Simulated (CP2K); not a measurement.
# GFN1-xTB run of CH3BFI (SMILES BC(F)I), part 2 of 2

CP2K 2026.2.

### 3 The distorted shape at the same level

gas.inp reads:

```
&GLOBAL
   PROJECT gas
   RUN_TYPE ENERGY_FORCE
   PRINT_LEVEL MEDIUM
&END GLOBAL

&FORCE_EVAL
   METHOD Quickstep
   &DFT
      CHARGE 0
      MULTIPLICITY 1
      &QS
         METHOD XTB
         EPS_DEFAULT 1.0E-10
         &XTB
            GFN_TYPE TBLITE
            &TBLITE
               METHOD GFN1
            &END TBLITE
            CHECK_ATOMIC_CHARGES F
         &END XTB
      &END QS
      &POISSON
         PERIODIC NONE
         POISSON_SOLVER ANALYTIC
      &END POISSON
      &SCF
         SCF_GUESS ATOMIC
         EPS_SCF 1.0E-07
         MAX_SCF 150
         ADDED_MOS 2
         &DIAGONALIZATION
            ALGORITHM STANDARD
         &END DIAGONALIZATION
         &MIXING
            METHOD DIRECT_P_MIXING
            ALPHA 0.4
         &END MIXING
         &SMEAR ON
            METHOD FERMI_DIRAC
            ELECTRONIC_TEMPERATURE [K] 300
         &END SMEAR
      &END SCF
      &PRINT
         &MOMENTS
            PERIODIC F
            REFERENCE COM
            MAX_MOMENT 1
         &END MOMENTS
         &MO ON
            ENERGIES T
            OCCUPATION_NUMBERS T
            NDIGITS 6
            &EACH
               QS_SCF 0
            &END EACH
            ADD_LAST NUMERIC
         &END MO
         &HIRSHFELD OFF
         &END HIRSHFELD
      &END PRINT
   &END DFT
   &SUBSYS
      &CELL
         ABC [angstrom] 12.7 12.8 12.6
         PERIODIC NONE
      &END CELL
      &COORD
         SCALED T
         B    0.46939055   0.55378969   0.47136579
         C    0.54313386   0.45687875   0.47823960
         F    0.57119126   0.39096031   0.60191992
         I    0.39495118   0.39458031   0.40728087
         H    0.47925827   0.60903969   0.39808008
         H    0.42426457   0.58007094   0.54757611
         H    0.60504882   0.43818812   0.42148484
      &END COORD
   &END SUBSYS
   &PRINT
      &FORCES ON
      &END FORCES
   &END PRINT
&END FORCE_EVAL
```

Launch:

```console
$ OMP_NUM_THREADS=1 cp2k.psmp -i gas.inp -o gas.out
```

Output:

```text
CP2K| version string:                                       CP2K version 2026.2
 CP2K| Input file name                                                   gas.inp

 GLOBAL| Basis set file name                                           BASIS_SET
 GLOBAL| Potential file name                                           POTENTIAL
 GLOBAL| Coordinate file name                                      __STD_INPUT__
 GLOBAL| Method name                                                        CP2K
 GLOBAL| Project name                                                        gas
 GLOBAL| Run type                                                   ENERGY_FORCE
 GLOBAL| FFT library                                                       FFTW3
 GLOBAL| Diagonalization library                                       ScaLAPACK
 GLOBAL| Global print level                                               MEDIUM
 GLOBAL| Total number of message passing processes                             1
 GLOBAL| Number of threads for this process                                    1
 GLOBAL| CPU model name                                                  UNKNOWN

 CELL| Volume [angstrom^3]:                                          2048.256000
 CELL| Vector a [angstrom]:      12.700     0.000     0.000   |a| =    12.700000
 CELL| Vector b [angstrom]:       0.000    12.800     0.000   |b| =    12.800000
 CELL| Vector c [angstrom]:       0.000     0.000    12.600   |c| =    12.600000
 CELL| Angle (b,c), alpha [degree]:                                    90.000000
 CELL| Angle (a,c), beta  [degree]:                                    90.000000
 CELL| Angle (a,b), gamma [degree]:                                    90.000000
 CELL| Numerically orthorhombic:                                             YES
 CELL| Periodicity                                                          NONE

 GENERATE|  Preliminary Number of Bonds generated:                             0
 GENERATE|  Achieved consistency in connectivity generation.

                  #####   #####        #     #   #     #       #
                 #     # #     #      #    ##### #     #   # #####  ####
                 #     # #           #       #   ###   #       #   #    #
                 #     #  #####     #        #   #  #  #   #   #   ######
                 #   # #       #   #         #   #   # #   #   #   #
                 #    #  #     #  #          #   #  #  # # #   #    #   #
                  #### #  #####  #           #   ###   ##  #   #     ###

                                   GFN1-xTB
                                 Version 0.0

 xTB| Parameter file                                             xTB1_parameters
 xTB| Basis expansion STO-NG                                                   6
 xTB| Basis expansion STO-NG for Hydrogen                                      4
 xTB| Repulsive pair potential accuracy                               0.1000E-09
 xTB| Repulsive enhancement factor                                      0.000000
 xTB| Halogen interaction potential                                            T
 xTB| Halogen interaction potential cutoff radius                         20.000
 xTB| Nonbonded interactions                                                   F
 xTB| vdW potential type:                                              DFTD3(BJ)
 xTB| D3 Dispersion: Parameter                                         dftd3.dat
 xTB| Huckel constants ks kp kd                        1.850     2.250     2.000
 xTB| Huckel constants ksp k2sh                                  2.080     2.850
 xTB| Mataga-Nishimoto exponent                                            2.000
 xTB| Repulsion potential exponent                                         1.500
 xTB| Coordination number scaling kcn(s) kcn(p) kc     0.006    -0.003    -0.005
 xTB| Electronegativity scaling                                           -0.007
 xTB| Halogen potential scaling kxr kx2                          1.300     0.440
 xTB| SCC mixer:                                                       AUTO
 xTB| tblite accuracy:                                                 1.000E+00
 xTB| tblite SCC mixer damping:                                            0.400
 xTB| tblite SCC mixer iterations:                                           250
 xTB| tblite SCC mixer memory:                                               250
 xTB| tblite SCC mixer solver:                                         GVD
 xTB| tblite SCC mixer omega0:                                         1.000E-02
 xTB| tblite SCC mixer min weight:                                     1.000E+00
 xTB| tblite SCC mixer max weight:                                     1.000E+05
 xTB| tblite SCC mixer weight factor:                                  1.000E-02

 ATOMIC KIND INFORMATION

  1. Atomic kind: B                                     Number of atoms:       1

     Orbital Basis Set                                                 B _STO-6G

       Number of orbital shell sets:                                           2
       Number of orbital shells:                                               2
       Number of primitive Cartesian functions:                               12
       Number of Cartesian basis functions:                                    4
       Number of spherical basis functions:                                    4
       Norm type:                                                              3

     AE Potential information for                                          Boron
       Gaussian exponent of the core charge distribution:               2.974420
       Electronic configuration (s p d ...):                       2   1   0   0

[... 128 lines left out ...]
 Number of orbital functions:                                                 27
 Number of independent orbital functions:                                     27

 SCF WAVEFUNCTION OPTIMIZATION

  Step     Update method      Time    Convergence         Total energy    Change
  ------------------------------------------------------------------------------
     1 TBLite/Diag 0.40E+00    0.0     1.29445420       -10.2115803510 -1.02E+01
     2 TBLite/Diag 0.40E+00    0.0     1.44298787       -13.8299473699 -3.62E+00
     3 TBLite/Diag 0.40E+00    0.0     0.36402385       -13.9506451380 -1.21E-01
     4 TBLite/Diag 0.40E+00    0.0     0.11062797       -14.0211822058 -7.05E-02
     5 TBLite/Diag 0.40E+00    0.0     0.02043928       -14.0332287616 -1.20E-02
     6 TBLite/Diag 0.40E+00    0.0     0.14512494       -14.0886302423 -5.54E-02
     7 TBLite/Diag 0.40E+00    0.0     0.07544116       -14.1090972403 -2.05E-02
     8 TBLite/Diag 0.40E+00    0.0     0.01065082       -14.1065577124  2.54E-03
     9 TBLite/Diag 0.40E+00    0.0     0.21867883       -14.1224526074 -1.59E-02
    10 TBLite/Diag 0.40E+00    0.0     0.03363476       -14.1244637367 -2.01E-03
    11 TBLite/Diag 0.40E+00    0.0     0.02987948       -14.1248303272 -3.67E-04
    12 TBLite/Diag 0.40E+00    0.0     0.00379382       -14.1248548221 -2.45E-05
    13 TBLite/Diag 0.40E+00    0.0     0.00339776       -14.1248582187 -3.40E-06
    14 TBLite/Diag 0.40E+00    0.0     0.00080979       -14.1248589235 -7.05E-07
    15 TBLite/Diag 0.40E+00    0.0     0.00019026       -14.1248589483 -2.48E-08
    16 TBLite/Diag 0.40E+00    0.0     0.00000626       -14.1248589483 -2.71E-11
    17 TBLite/Diag 0.40E+00    0.0     0.00000551       -14.1248589483  2.01E-11
    18 TBLite/Diag 0.40E+00    0.0     0.00000510       -14.1248589483 -2.03E-11
    19 TBLite/Diag 0.40E+00    0.0     0.00000028       -14.1248589483 -4.62E-14
    20 TBLite/Diag 0.40E+00    0.0     0.00000006       -14.1248589483  5.33E-15

  *** SCF run converged in    20 steps ***

  Core Hamiltonian energy:                                    -14.22838597057568
  Repulsive potential energy:                                   0.06821986489058
  Electrostatic energy:                                         0.03737523150168
  Self-consistent dispersion energy:                            0.00000000000000
  Non-self consistent dispersion energy:                       -0.00206807416230
  Correction for halogen bonding:                               0.00000000000000
  Electronic entropic energy:                                  -0.00000000000000
  Fermi energy:                                                -0.36055722215507

  Total energy:                                               -14.12485894834572
  Total energy (extrapolated to T->0):                        -14.12485894834572

 MULLIKEN POPULATION ANALYSIS

  # Atom   Element   Kind        Atomic population                    Net charge
       1     B          1                 2.884002                      0.115998
       2     C          2                 3.828451                      0.171549
       3     F          3                 7.343354                     -0.343354
       4     I          4                 6.877605                      0.122395
       5     H          5                 1.061763                     -0.061763
       6     H          5                 1.060806                     -0.060806
       7     H          5                 0.944018                      0.055982
 # Total charge                          24.000000                      0.000000

 TB_DIPOLE| Dipole type                                             non-periodic
 TB_DIPOLE| Ref. Point [Bohr]      10.35326575       9.94537391      10.44474305
 TB_DIPOLE| Moment [a.u.]          -0.52043284       0.20111822      -1.29507493
 TB_DIPOLE| Moment [Debye]         -1.32280820       0.51119148      -3.29175183
 TB_DIPOLE| Derivative [a.u.]       0.00000000       0.00000000       0.00000000

 MO| EIGENVALUES AND OCCUPATION NUMBERS
 MO|
 MO|  Index      Eigenvalue [a.u.]        Eigenvalue [eV]             Occupation
 MO|      1              -0.945085             -25.717070               2.000000
 MO|      2              -0.762278             -20.742651               2.000000
 MO|      3              -0.649557             -17.675353               2.000000
[... 23 lines of this table left out ...]
 MO|     27               0.492458              13.400466               0.000000
 MO| Sum:                                                              24.000000
 MO| E(Fermi):           -0.360557 a.u.         -9.811261 eV
 MO| Band gap:            0.132301 a.u.          3.600105 eV

 ENERGY| Total FORCE_EVAL ( QS ) energy [hartree]            -14.124858948345723

 FORCES| Atomic forces [hartree/bohr]
 FORCES|   Atom     x               y               z               |f|
 FORCES|      1  1.23572085E-02 -1.31842082E-02  1.40502740E-02   2.28896078E-02
 FORCES|      2 -4.39074988E-03 -2.84326714E-02  4.28895675E-02   5.16450432E-02
 FORCES|      3 -1.88284968E-02  4.29476287E-02 -8.21615307E-02   9.46019463E-02
[... 4 lines of this table left out ...]
 FORCES| Sum    -4.81385765E-17  1.11455983E-16  5.55111512E-17
 FORCES| Total atomic force                                       1.33496242E-16

 MEMORY| Estimated peak process memory [MiB]                                 143

 -------------------------------------------------------------------------------
 ----                             MULTIGRID INFO                            ----
 -------------------------------------------------------------------------------
 total grid count     :          4032              cutoff [a.u.]            1.00

 -------------------------------------------------------------------------------
 -                                                                             -
 -                                T I M I N G                                  -
 -                                                                             -
 -------------------------------------------------------------------------------
 SUBROUTINE                       CALLS  ASD         SELF TIME        TOTAL TIME
                                MAXIMUM       AVERAGE  MAXIMUM  AVERAGE  MAXIMUM
 CP2K                                 1  1.0    0.004    0.004    0.055    0.055
 qs_forces                            1  2.0    0.000    0.000    0.043    0.043
 qs_energies                          1  3.0    0.000    0.000    0.039    0.039
 scf_env_do_scf                       1  4.0    0.000    0.000    0.035    0.035
 scf_env_do_scf_inner_loop           20  5.0    0.002    0.002    0.035    0.035
 qs_scf_new_mos                      20  6.0    0.000    0.000    0.029    0.029
 cp_dbcsr_plus_fm_fm_t               22  7.9    0.000    0.000    0.017    0.017
 calculate_dm_sparse                 21  7.0    0.000    0.000    0.016    0.016
 dbcsr_multiply_generic              22  8.9    0.001    0.001    0.013    0.013
 qs_init_subsys                       1  2.0    0.002    0.002    0.007    0.007
 make_m2s                            44  9.9    0.000    0.000    0.007    0.007
 copy_dbcsr_to_fm                    41  7.4    0.000    0.000    0.006    0.006
 dbcsr_complete_redistribute         85  9.2    0.003    0.003    0.005    0.005
 qs_diis_b_step                      19  7.0    0.000    0.000    0.005    0.005
 eigensolver                         21  7.0    0.001    0.001    0.005    0.005
 -------------------------------------------------------------------------------

 -------------------------------------------------------------------------------
```

Wall time 0.42 s (1 thread of Arm Neoverse N1, shared host); peak memory 0.14 GiB.

### 4 What came out

The summary covers parts 1 to 2.

At GFN1-xTB:

| quantity | value |
| --- | --- |
| first shape: total energy | -14.19006 Eh |
| first shape: dipole moment (from atomic charges alone) | 1.85 D |
| first shape: HOMO energy | -12.03 eV |
| first shape: LUMO energy | -7.59 eV |
| first shape: HOMO–LUMO gap | 4.45 eV |
| first shape: largest force on an atom | 0.619 eV/Å |
| distorted shape: total energy | -14.12486 Eh |
| distorted shape: dipole moment (from atomic charges alone) | 3.58 D |
| distorted shape: HOMO energy | -12.52 eV |
| distorted shape: LUMO energy | -8.92 eV |
| distorted shape: HOMO–LUMO gap | 3.60 eV |
| distorted shape: largest force on an atom | 4.865 eV/Å |
| energy change with the C2–F3 bond stretched from 1.339 to 1.808 Å | 1.774 eV |

**Reading.** With the C2–F3 bond stretched from 1.339 to 1.808 Å the energy rises by 1.77 eV (41 kcal/mol). The first shape isn't relaxed at this level, so the change isn't measured from a minimum. The largest force (first shape) is 0.62 eV/Å: the shape isn't a stationary point for this species at this level. The dipole (first shape) comes from point charges on the atoms alone, without atomic dipoles, so it is partial. The dipole (distorted shape) comes from point charges on the atoms alone, without atomic dipoles, so it is partial.
